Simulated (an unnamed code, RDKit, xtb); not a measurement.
# C5H10Cl2: ranking a sample of isomers

Which of a sample of isomers of C5H10Cl2 is the most stable in the gas at 298.15 K, and what are its properties? The sample is small against all isomers, and the most stable one of this formula need not be in it.

The funnel: GFN2-xTB relaxations, single points with a density functional, relaxations at B3LYP-D3(BJ)/def2-SVP, harmonic vibrations (at GFN2-xTB), and a last energy at a higher level. All values are calculated.

### Step 1. Possible bonding patterns

Isomers were taken from a list of plausible structures; this is a sample, not all of them. That gives 13 candidates.

```
label                  SMILES     spin
 c010         CC(C)C(C)(Cl)Cl  singlet
 c017     C[C@H](Cl)C(C)(C)Cl  singlet
 c168         C[C@H](CCl)CCCl  singlet
 c247        CC[C@](C)(Cl)CCl  singlet
 c326           CC(C)(CCl)CCl  singlet
 c566         CC[C@H](Cl)CCCl  singlet
 c569         CCC[C@H](Cl)CCl  singlet
 c573       CC[C@H](C)C(Cl)Cl  singlet
 c680         C[C@H](Cl)CCCCl  singlet
 c738         CC(C)(C)C(Cl)Cl  singlet
 c765           CC(C)CC(Cl)Cl  singlet
 c816  CC[C@@H](Cl)[C@H](C)Cl  singlet
 c838             CCCCC(Cl)Cl  singlet
```

Candidates are built by distance geometry, with a force field where one applies, in up to four conformers (letters a to d).

### Step 2. Search with GFN2-xTB

All 46 starts are relaxed the same way. One of them, c326a (taken from a list of plausible isomers, embedded by distance geometry and MMFF94), in full:

The input, start.xyz:

```xyz
17
c326a
C     -0.256684     0.330216    -1.317579
C      0.194767    -0.837290    -0.433440
C     -1.014498    -1.364521     0.322431
C      1.317585    -0.326001     0.519647
C      0.701448    -1.985658    -1.388860
Cl     1.983996    -1.641473     1.554905
Cl     2.079964    -1.549607    -2.433472
H     -0.667163     1.094953    -0.614595
H      0.568691     0.828890    -1.780624
H     -1.036205     0.040484    -2.031059
H     -0.738246    -2.285918     0.926221
H     -1.369154    -0.605626     1.044360
H     -1.823794    -1.657557    -0.302980
H      2.131332     0.067764     0.024598
H      0.944890     0.459785     1.178727
H      1.024960    -2.851900    -0.831936
H     -0.085242    -2.262494    -2.068001
```

Run with:

```sh
$ xtb start.xyz --gfn 2 --opt
```

The log of the run (excerpt; [...] marks lines left out):

```text
* xtb version 6.7.1
[...]
          :  # basis functions                  50          :
[...]
          :  # electrons                        44          :
[...]
          :  Hamiltonian                  GFN2-xTB          :
[...]
          :  net charge                          0          :
          :  unpaired electrons                  0          :
[...]
   *** convergence criteria satisfied after 12 iterations ***
[...]
   *** GEOMETRY OPTIMIZATION CONVERGED AFTER 7 ITERATIONS ***
[...]
   *** convergence criteria satisfied after 3 iterations ***
[...]
         ::                     SUMMARY                     ::
         :::::::::::::::::::::::::::::::::::::::::::::::::::::
         :: total energy             -24.918706126455 Eh    ::
         :: gradient norm              0.000453196326 Eh/a0 ::
         :: HOMO-LUMO gap              6.781359627848 eV    ::
         ::.................................................::
         :: SCC energy               -25.150822878594 Eh    ::
         :: -> isotropic ES            0.012521046134 Eh    ::
         :: -> anisotropic ES          0.001886063160 Eh    ::
         :: -> anisotropic XC          0.010559356786 Eh    ::
         :: -> dispersion             -0.013762958257 Eh    ::
         :: repulsion energy           0.232116752139 Eh    ::
         :: add. restraining           0.000000000000 Eh    ::
         :: total charge              -0.000000000000 e     ::
         :::::::::::::::::::::::::::::::::::::::::::::::::::::
[...]
        22        2.0000           -0.4102669             -11.1639 (HOMO)
        23                         -0.1610565              -4.3826 (LUMO)
[...]
     #   Z          covCN         q      C6AA      α(0)
     1   6          3.762    -0.118    22.809     6.808
     2   6          3.939     0.023    20.116     6.374
     3   6          3.762    -0.118    22.810     6.808
     4   6          3.723     0.026    20.239     6.424
     5   6          3.723     0.026    20.240     6.425
     6  17          0.909    -0.208   105.685    15.727
     7  17          0.909    -0.208   105.689    15.728
     8   1          0.925     0.045     2.382     2.414
     9   1          0.925     0.056     2.245     2.343
    10   1          0.925     0.053     2.289     2.366
    11   1          0.925     0.056     2.243     2.342
    12   1          0.925     0.052     2.289     2.366
    13   1          0.925     0.045     2.382     2.414
    14   1          0.925     0.072     2.061     2.245
[...]
     #   Z sym  total        # sym  WBO       # sym  WBO       # sym  WBO
 ---------------------------------------------------------------------------
     1   6      3.992 --     2      0.991     8      0.985    10      0.983
                             9      0.982
     2   6      3.990 --     5      0.992     4      0.991     1      0.991
                             3      0.991
     3   6      3.992 --     2      0.991    13      0.985    12      0.983
                            11      0.982
     4   6      3.937 --     2      0.991    15      0.978    14      0.975
                             6      0.948
     5   6      3.937 --     2      0.992    17      0.978    16      0.975
                             7      0.948
     6  17      1.000 --     4      0.948
     7  17      1.000 --     5      0.948
     8   1      0.998 --     1      0.985
[...]
molecular dipole:
                 x           y           z       tot (Debye)
 q only:       -1.078       0.432      -0.022
   full:       -0.998       0.401      -0.021       2.735
molecular quadrupole (traceless):
[...]
          | TOTAL ENERGY              -24.918706126455 Eh   |
          | GRADIENT NORM               0.000453196326 Eh/α |
          | HOMO-LUMO GAP               6.781359627848 eV   |
           -------------------------------------------------
[...]
```

### Step 3. Distinct minima at GFN2-xTB

46 of the 46 relaxations converged. 46 distinct structures remain, the lowest 22 here:

```
label  start            SMILES after     spin  energy (kcal/mol)
c017a  drawn     C[C@H](Cl)C(C)(C)Cl  singlet                0.0
c010a  drawn         CC(C)C(C)(Cl)Cl  singlet                1.7
c017b  drawn     C[C@H](Cl)C(C)(C)Cl  singlet                1.7
c010b  drawn         CC(C)C(C)(Cl)Cl  singlet                1.8
c017c  drawn     C[C@H](Cl)C(C)(C)Cl  singlet                1.9
c247a  drawn        CC[C@](C)(Cl)CCl  singlet                2.9
c247b  drawn        CC[C@](C)(Cl)CCl  singlet                3.1
c816a  drawn  CC[C@@H](Cl)[C@H](C)Cl  singlet                3.3
c738a  drawn         CC(C)(C)C(Cl)Cl  singlet                3.9
c326a  drawn           CC(C)(CCl)CCl  singlet                4.7
c247c  drawn        CC[C@](C)(Cl)CCl  singlet                4.8
c247d  drawn        CC[C@](C)(Cl)CCl  singlet                4.8
c326b  drawn           CC(C)(CCl)CCl  singlet                5.0
c680a  drawn         C[C@H](Cl)CCCCl  singlet                5.1
c816b  drawn  CC[C@@H](Cl)[C@H](C)Cl  singlet                5.2
c816c  drawn  CC[C@@H](Cl)[C@H](C)Cl  singlet                5.4
c680b  drawn         C[C@H](Cl)CCCCl  singlet                5.4
c326c  drawn           CC(C)(CCl)CCl  singlet                6.1
c680d  drawn         C[C@H](Cl)CCCCl  singlet                6.1
c680c  drawn         C[C@H](Cl)CCCCl  singlet                6.3
c566a  drawn         CC[C@H](Cl)CCCl  singlet                6.4
c566b  drawn         CC[C@H](Cl)CCCl  singlet                6.6
```

### Step 4. Screening with a density functional

A choice of the minima (the low ones first, few conformers of a pattern, up to a cap) and the lowest that fell apart get a single point at r2SCAN-D4/def2-SVP on the tight-binding geometry, and one at HF/STO-3G for comparison. The lowest singlets are also tried as triplets at the same geometry (label ending in t). Within 30 kcal/mol but not screened, among others: c017c, c247c, c247d, c816c, c326c, c680d, c680c, c569a, c168a, c573a and 20 more. The first, c017a:

The input, input.yaml:

```yaml
basis:
  gaussian:
    orbitals: def2-SVP
crystal:
  periodic: [false, false, false]
  atoms:
    - {symbol: C, position_ang: [-1.500534, 0.479475, -0.266090]}
    - {symbol: C, position_ang: [-0.351422, 0.156525, 0.672585]}
    - {symbol: C, position_ang: [0.958591, -0.251831, -0.013940]}
    - {symbol: C, position_ang: [1.451864, 0.769918, -1.025291]}
    - {symbol: C, position_ang: [2.038484, -0.589842, 1.005114]}
    - {symbol: Cl, position_ang: [-0.042453, 1.599159, 1.695316]}
    - {symbol: Cl, position_ang: [0.584387, -1.782957, -0.905530]}
    - {symbol: H, position_ang: [-1.678760, -0.361626, -0.932000]}
    - {symbol: H, position_ang: [-1.282392, 1.364269, -0.857948]}
    - {symbol: H, position_ang: [-2.403709, 0.665927, 0.310132]}
    - {symbol: H, position_ang: [-0.645351, -0.635949, 1.367025]}
    - {symbol: H, position_ang: [1.573942, 1.733517, -0.535018]}
    - {symbol: H, position_ang: [0.752026, 0.876480, -1.849399]}
    - {symbol: H, position_ang: [2.411771, 0.458334, -1.429218]}
    - {symbol: H, position_ang: [2.318599, 0.305623, 1.554740]}
    - {symbol: H, position_ang: [1.681584, -1.337552, 1.710450]}
    - {symbol: H, position_ang: [2.919107, -0.981115, 0.501798]}
hamiltonian:
  xc: {name: r2SCAN}
  dispersion: d4
magnetization:
  spin_polarized: false
  initial_magnetization: 0
scf:
  lower_state_search: off
```

Run with:

```sh
$ dft run input.yaml --threads 4 --pin off --max-ram 7830MiB --events-out events.jsonl --progress --plain --runs-dir runs
```

The log of the run (excerpt; [...] marks lines left out):

```text
Warning: RAYON_NUM_THREADS=4 ignored (pool sized by the plan → 4); use --threads N
Functional definition: r2SCAN
  name "r2SCAN"
[...]
1760 factors; their error is unknown
[...]
mean field -30377.60293300 eV, -1116.3563171090 hartree, gradient 4.4e-6 eV, S^2 0.000000; 0 other end points of the search recorded, 0 dependent functions left out
reference -30377.60294300 eV, -1116.3563174764 hartree; 37, 37 occupied and 119, 119 virtual orbitals, 1760 factors
Total energy: -30377.73271371 eV, -1116.3610864620 hartree
Checks for a lower state left out: stability, starts, cluster_reference, orbital_swaps, neighbouring_geometries, increment
```

Run time: 2.6 s. Hardware: 4 threads of Arm Neoverse V1, shared host; peak memory 0.23 GiB.

Relative energies in kcal/mol, each column from its lowest structure that stays in one piece:

```
 label                  SMILES     spin  GFN2-xTB  HF/STO-3G  r2SCAN-D4/def2-SVP
 c017a     C[C@H](Cl)C(C)(C)Cl  singlet       0.0        0.7                 0.0
 c247a        CC[C@](C)(Cl)CCl  singlet       2.9        1.7                 1.8
 c017b     C[C@H](Cl)C(C)(C)Cl  singlet       1.7        2.4                 1.9
 c247b        CC[C@](C)(Cl)CCl  singlet       3.1        1.8                 2.5
 c816a  CC[C@@H](Cl)[C@H](C)Cl  singlet       3.3        1.0                 3.1
 c010a         CC(C)C(C)(Cl)Cl  singlet       1.7        5.3                 3.9
 c680a         C[C@H](Cl)CCCCl  singlet       5.1        0.0                 4.2
 c326a           CC(C)(CCl)CCl  singlet       4.7        2.3                 4.3
 c816b  CC[C@@H](Cl)[C@H](C)Cl  singlet       5.2        2.5                 4.6
 c010b         CC(C)C(C)(Cl)Cl  singlet       1.8        5.7                 4.6
 c680b         C[C@H](Cl)CCCCl  singlet       5.4        0.2                 5.1
 c326b           CC(C)(CCl)CCl  singlet       5.0        2.8                 5.4
 c566b         CC[C@H](Cl)CCCl  singlet       6.6        2.1                 5.6
 c566a         CC[C@H](Cl)CCCl  singlet       6.4        1.2                 6.0
 c738a         CC(C)(C)C(Cl)Cl  singlet       3.9        7.0                 6.2
 c765a           CC(C)CC(Cl)Cl  singlet       6.7        6.4                 8.4
c017at     C[C@H](Cl)C(C)(C)Cl  triplet         –          –               147.4
c247at        CC[C@](C)(Cl)CCl  triplet         –          –               151.9
```

### Step 5. Relaxing the best candidates

6 candidates are relaxed at B3LYP-D3(BJ)/def2-SVP (chosen among the lowest in one piece, one conformer a pattern). The first, c017a:

input.yaml: that of step 4 with these lines changed.

```diff
@@ -1,4 +1 @@
-basis:
-  gaussian:
-    orbitals: def2-SVP
 crystal:
@@ -23,9 +20,11 @@
     - {symbol: H, position_ang: [2.919107, -0.981115, 0.501798]}
+basis:
+  gaussian:
+    orbitals: def2-SVP
 hamiltonian:
-  xc: {name: r2SCAN}
-  dispersion: d4
-magnetization:
-  spin_polarized: false
-  initial_magnetization: 0
+  xc: {name: B3LYP}
+  dispersion: d3bj
 scf:
   lower_state_search: off
+relax:
+  f_tol: 0.006
```

Run with:

```sh
$ dft run input.yaml --threads 4 --pin off --max-ram 7830MiB --events-out events.jsonl --progress --plain --runs-dir runs
```

The log of the run:

```text
Warning: RAYON_NUM_THREADS=4 ignored (pool sized by the plan → 4); use --threads N
The last accepted step is kept in runs//last_step.txt (removed where the run ends without a failure and the disk answers)
Functional definition: B3LYP
  name "B3LYP"
  parameter a0 = 0.2
  parameter ax = 0.72
  parameter ac = 0.81
  exchange = (1 - a0 - ax)*slater_x + ax*b88_x + a0*exact_x
  correlation = (1 - ac)*vwn_rpa_c + ac*lyp_c
these checks for a lower state are left out or cut short: stability, starts, cluster_reference, orbital_swaps, neighbouring_geometries, increment
1733 factors; integrals over basis functions are off by at most 2.2e-4 eV
mean field evaluation 1: about -30372.5047 eV, gradient 6.6e1 eV
mean field evaluation 2: about -30366.3733 eV, gradient 8.0e1 eV
mean field evaluation 4: about -30383.1045 eV, gradient 4.1e0 eV
mean field evaluation 8: about -30383.1978 eV, gradient 9.7e-2 eV
mean field evaluation 16: about -30383.1978 eV, gradient 1.5e-5 eV
mean field -30383.19779556 eV, -1116.5619245158 hartree, gradient 3.2e-6 eV, S^2 0.000000; 0 other end points of the search recorded, 0 dependent functions left out
the calculation of the forces begins
reference -30383.19805892 eV, -1116.5619341941 hartree; 37, 37 occupied and 119, 119 virtual orbitals, 1733 factors
relax step   1: F+E_penalty+E_count = -30384.08699265 eV  Δ(F+E_penalty+E_count) = +0.000e0 eV  max|allowed force component| = 6.280e-1 eV/Å  Δτ_max = 0.0000 Å  (16 SCF iters, accepted)
these checks for a lower state are left out or cut short: stability, starts, cluster_reference, orbital_swaps, neighbouring_geometries, increment
1733 factors; integrals over basis functions are off by at most 2.3e-4 eV
mean field -30383.25754670 eV, -1116.5641203297 hartree, gradient 1.5e-6 eV, S^2 0.000000; 0 other end points of the search recorded, 0 dependent functions left out
the calculation of the forces begins
reference -30383.25781158 eV, -1116.5641300637 hartree; 37, 37 occupied and 119, 119 virtual orbitals, 1733 factors
relax step   2: F+E_penalty+E_count = -30384.13513875 eV  Δ(F+E_penalty+E_count) = -4.815e-2 eV  max|allowed force component| = 3.707e-1 eV/Å  Δτ_max = 0.0680 Å  (19 SCF iters, accepted)
these checks for a lower state are left out or cut short: stability, starts, cluster_reference, orbital_swaps, neighbouring_geometries, increment
1733 factors; integrals over basis functions are off by at most 2.4e-4 eV
mean field evaluation 32: about -30383.2700 eV, gradient 1.0e-6 eV
mean field -30383.26997712 eV, -1116.5645771391 hartree, gradient 1.3e-6 eV, S^2 0.000000; 0 other end points of the search recorded, 0 dependent functions left out
the calculation of the forces begins
reference -30383.27024247 eV, -1116.5645868905 hartree; 37, 37 occupied and 119, 119 virtual orbitals, 1733 factors
relax step   3: F+E_penalty+E_count = -30384.14592892 eV  Δ(F+E_penalty+E_count) = -1.079e-2 eV  max|allowed force component| = 2.262e-1 eV/Å  Δτ_max = 0.0254 Å  (20 SCF iters, accepted)
[... 5 lines left out ...]
relax step   4: F+E_penalty+E_count = -30384.14803524 eV  Δ(F+E_penalty+E_count) = -2.106e-3 eV  max|allowed force component| = 8.731e-2 eV/Å  Δτ_max = 0.0141 Å  (14 SCF iters, accepted)
[... 5 lines left out ...]
relax step   5: F+E_penalty+E_count = -30384.14855199 eV  Δ(F+E_penalty+E_count) = -5.168e-4 eV  max|allowed force component| = 1.318e-2 eV/Å  Δτ_max = 0.0060 Å  (14 SCF iters, accepted)
these checks for a lower state are left out or cut short: stability, starts, cluster_reference, orbital_swaps, neighbouring_geometries, increment
1733 factors; integrals over basis functions are off by at most 2.3e-4 eV
mean field -30383.27339920 eV, -1116.5647028983 hartree, gradient 2.8e-6 eV, S^2 0.000000; 0 other end points of the search recorded, 0 dependent functions left out
the calculation of the forces begins
reference -30383.27366456 eV, -1116.5647126498 hartree; 37, 37 occupied and 119, 119 virtual orbitals, 1733 factors
relax step   6: F+E_penalty+E_count = -30384.14857640 eV  Δ(F+E_penalty+E_count) = -2.440e-5 eV  max|allowed force component| = 2.169e-3 eV/Å  Δτ_max = 0.0034 Å  (12 SCF iters, accepted)
Total energy: -30384.14884175 eV, -1116.5968748185 hartree
Atom 0 at    -1.518794     0.479066    -0.268700 Å, force    -0.000727    -0.001071    -0.000595 eV/Å
Atom 1 at    -0.363068     0.153512     0.661757 Å, force     0.001152     0.001157    -0.002169 eV/Å
Atom 2 at     0.972341    -0.240859    -0.009430 Å, force     0.000352    -0.000599    -0.001248 eV/Å
Atom 3 at     1.465188     0.772639    -1.033973 Å, force    -0.000048     0.000453     0.000252 eV/Å
Atom 4 at     2.049119    -0.585838     1.014349 Å, force    -0.000830    -0.001145    -0.000623 eV/Å
Atom 5 at    -0.076476     1.605339     1.746538 Å, force     0.000509     0.001964     0.001907 eV/Å
Atom 6 at     0.596452    -1.815900    -0.914922 Å, force    -0.000316    -0.001578    -0.000947 eV/Å
Atom 7 at    -1.714763    -0.376220    -0.930553 Å, force    -0.000079    -0.000159    -0.000819 eV/Å
Atom 8 at    -1.299857     1.363355    -0.883561 Å, force     0.000428    -0.000631     0.000037 eV/Å
Atom 9 at    -2.423284     0.688914     0.318764 Å, force     0.000252    -0.000312     0.001159 eV/Å
Atom 10 at    -0.642052    -0.654673     1.350712 Å, force    -0.000515     0.000298     0.000803 eV/Å
Atom 11 at     1.631514     1.739548    -0.534990 Å, force    -0.000158     0.000814     0.000754 eV/Å
Atom 12 at     0.739645     0.914978    -1.845631 Å, force     0.000394     0.000092     0.000115 eV/Å
Atom 13 at     2.412736     0.434264    -1.475768 Å, force    -0.000403    -0.000656     0.000600 eV/Å
Atom 14 at     2.339008     0.318005     1.568602 Å, force     0.000478     0.000653     0.000332 eV/Å
Atom 15 at     1.683707    -1.334095     1.732657 Å, force     0.000191    -0.000189     0.000493 eV/Å
Atom 16 at     2.934318    -0.993680     0.506875 Å, force    -0.000679     0.000908    -0.000051 eV/Å
Dipole moment:     0.030940     0.051890    -0.048541 e Å
Checks for a lower state left out: stability, starts, cluster_reference, orbital_swaps, neighbouring_geometries, increment
```

Run time: 19 s. Hardware: 4 threads of Arm Neoverse V1, shared host; peak memory 0.44 GiB.

Energy change by step (eV): 0.0000, -0.0481, -0.0589, -0.0610, -0.0616, -0.0616.

After the run. Bond lengths: C1–C2 1.519 Å, C2–C3 1.546 Å, C3–C4 1.523 Å, C3–C5 1.525 Å, C2–Cl6 1.835 Å, C3–Cl7 1.855 Å, C1–H8 1.099 Å, C1–H9 1.099 Å, C1–H10 1.099 Å, C2–H11 1.098 Å, C4–H12 1.101 Å, C4–H13 1.098 Å, C4–H14 1.099 Å, C5–H15 1.099 Å, C5–H16 1.100 Å, C5–H17 1.099 Å. Some angles: C1–C2–C3 116.5°, C1–C2–Cl6 108.1°, C3–C2–Cl6 108.9°, C2–C3–C4 113.7°, C2–C3–C5 112.1°, C2–C3–Cl7 104.7°, C4–C3–C5 111.9°, C4–C3–Cl7 107.6°, C5–C3–Cl7 106.2°, C1–C2–H11 110.4°.

### Step 6. After refinement

```
label     spin  r2SCAN-D4/def2-SVP (kcal/mol)  B3LYP-D3(BJ)/def2-SVP, relaxed (kcal/mol)  time
c017a  singlet                            0.0                                        0.0  19 s
c247a  singlet                            1.8                                        1.4  18 s
c816a  singlet                            3.1                                        2.3  18 s
c680a  singlet                            4.2                                        2.6  23 s
c326a  singlet                            4.3                                        3.8  18 s
c010a  singlet                            3.9                                        3.9  18 s
```

c017a: Bond lengths: C1–C2 1.519 Å, C2–C3 1.546 Å, C3–C4 1.523 Å, C3–C5 1.525 Å, C2–Cl6 1.835 Å, C3–Cl7 1.855 Å, C1–H8 1.099 Å, C1–H9 1.099 Å, C1–H10 1.099 Å, C2–H11 1.098 Å, C4–H12 1.101 Å, C4–H13 1.098 Å, C4–H14 1.099 Å, C5–H15 1.099 Å, C5–H16 1.100 Å, C5–H17 1.099 Å. Some angles: C1–C2–C3 116.5°, C1–C2–Cl6 108.1°, C3–C2–Cl6 108.9°, C2–C3–C4 113.7°, C2–C3–C5 112.1°, C2–C3–Cl7 104.7°, C4–C3–C5 111.9°, C4–C3–Cl7 107.6°, C5–C3–Cl7 106.2°, C1–C2–H11 110.4°.

c247a: Bond lengths: C1–C2 1.525 Å, C2–C3 1.534 Å, C3–C4 1.523 Å, C3–C5 1.530 Å, C3–Cl6 1.852 Å, C5–Cl7 1.812 Å, C1–H8 1.101 Å, C1–H9 1.100 Å, C1–H10 1.101 Å, C2–H11 1.103 Å, C2–H12 1.102 Å, C4–H13 1.101 Å, C4–H14 1.099 Å, C4–H15 1.099 Å, C5–H16 1.095 Å, C5–H17 1.097 Å. Some angles: C1–C2–C3 116.1°, C2–C3–C4 111.4°, C2–C3–C5 113.9°, C2–C3–Cl6 108.3°, C4–C3–C5 112.2°, C4–C3–Cl6 107.3°, C5–C3–Cl6 103.1°, C3–C5–Cl7 111.7°, C1–C2–H11 109.6°, C1–C2–H12 110.3°.

c816a: Bond lengths: C1–C2 1.526 Å, C2–C3 1.525 Å, C3–C4 1.532 Å, C4–C5 1.519 Å, C3–Cl6 1.834 Å, C4–Cl7 1.832 Å, C1–H8 1.101 Å, C1–H9 1.103 Å, C1–H10 1.100 Å, C2–H11 1.101 Å, C2–H12 1.103 Å, C3–H13 1.100 Å, C4–H14 1.099 Å, C5–H15 1.099 Å, C5–H16 1.101 Å, C5–H17 1.099 Å. Some angles: C1–C2–C3 114.1°, C2–C3–C4 115.0°, C2–C3–Cl6 109.0°, C4–C3–Cl6 107.5°, C3–C4–C5 115.2°, C3–C4–Cl7 107.9°, C5–C4–Cl7 108.0°, C1–C2–H11 109.9°, C1–C2–H12 110.5°, C3–C2–H11 106.9°.

c680a: Bond lengths: C1–C2 1.518 Å, C2–C3 1.524 Å, C3–C4 1.531 Å, C4–C5 1.520 Å, C2–Cl6 1.836 Å, C5–Cl7 1.817 Å, C1–H8 1.101 Å, C1–H9 1.099 Å, C1–H10 1.103 Å, C2–H11 1.099 Å, C3–H12 1.102 Å, C3–H13 1.103 Å, C4–H14 1.103 Å, C4–H15 1.102 Å, C5–H16 1.098 Å, C5–H17 1.098 Å. Some angles: C1–C2–C3 113.2°, C1–C2–Cl6 109.0°, C3–C2–Cl6 110.2°, C2–C3–C4 116.0°, C3–C4–C5 115.4°, C4–C5–Cl7 112.5°, C1–C2–H11 109.9°, C3–C2–H11 109.8°, Cl6–C2–H11 104.3°, C2–C1–H8 110.8°.

[end of part 1 of 2]
